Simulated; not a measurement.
# CH4FNSi: the cost of one run

Program: an electronic-structure code. Level of theory: RKS revPBE-D4/cc-pVDZ. These are calculated values, not measurements.

**1. The starting structure**

Bond lengths: N1–C2 1.317 Å, C2–F3 1.318 Å, C2–Si4 1.795 Å, N1–H5 1.072 Å, Si4–H6 1.534 Å, Si4–H7 1.493 Å, Si4–H8 1.496 Å. Angles: N1–C2–F3 116.2°, N1–C2–Si4 126.1°, F3–C2–Si4 117.7°, C2–N1–H5 108.1°, C2–Si4–H6 114.3°, C2–Si4–H7 112.6°, C2–Si4–H8 113.1°, H6–Si4–H7 105.1°, H6–Si4–H8 105.4°, H7–Si4–H8 105.4°.

Coordinates:

```xyz
8

N     1.8346    0.1590   -0.5105
C     0.8795    0.0621    0.3912
F     1.2688    0.0448    1.6501
Si   -0.8776   -0.0955    0.0577
H     1.3760    0.2023   -1.4788
H    -1.7410    1.0091    0.6813
H    -1.1909   -0.0568   -1.4012
H    -1.4572   -1.3820    0.5545
```

**2. Relaxing end A**

Contents of input.yaml:

```yaml
crystal:
  periodic: [false, false, false]
  atoms:
    - { symbol: "N", position_ang: [1.8346, 0.159, -0.5105] }
    - { symbol: C, position_ang: [0.8795, 0.0621, 0.3912] }
    - { symbol: F, position_ang: [1.2688, 0.0448, 1.6501] }
    - { symbol: Si, position_ang: [-0.8776, -0.0955, 0.0577] }
    - { symbol: H, position_ang: [1.376, 0.2023, -1.4788] }
    - { symbol: H, position_ang: [-1.741, 1.0091, 0.6813] }
    - { symbol: H, position_ang: [-1.1909, -0.0568, -1.4012] }
    - { symbol: H, position_ang: [-1.4572, -1.382, 0.5545] }
basis:
  gaussian: { orbitals: cc-pVDZ }
hamiltonian:
  xc: revpbe
  dispersion: d4
relax:
  f_tol: 0.02
  max_steps: 50
```

Run with:

```
> dft run input.yaml --threads 1 --pin off --max-ram 2048MiB --backend cpu --events-out ev --progress --plain --runs-dir out
```

Q: Estimate wall time and peak memory on 1 thread of Intel Xeon at 2.70GHz, shared host.

About 25 s, with a peak of 0.15 GiB.
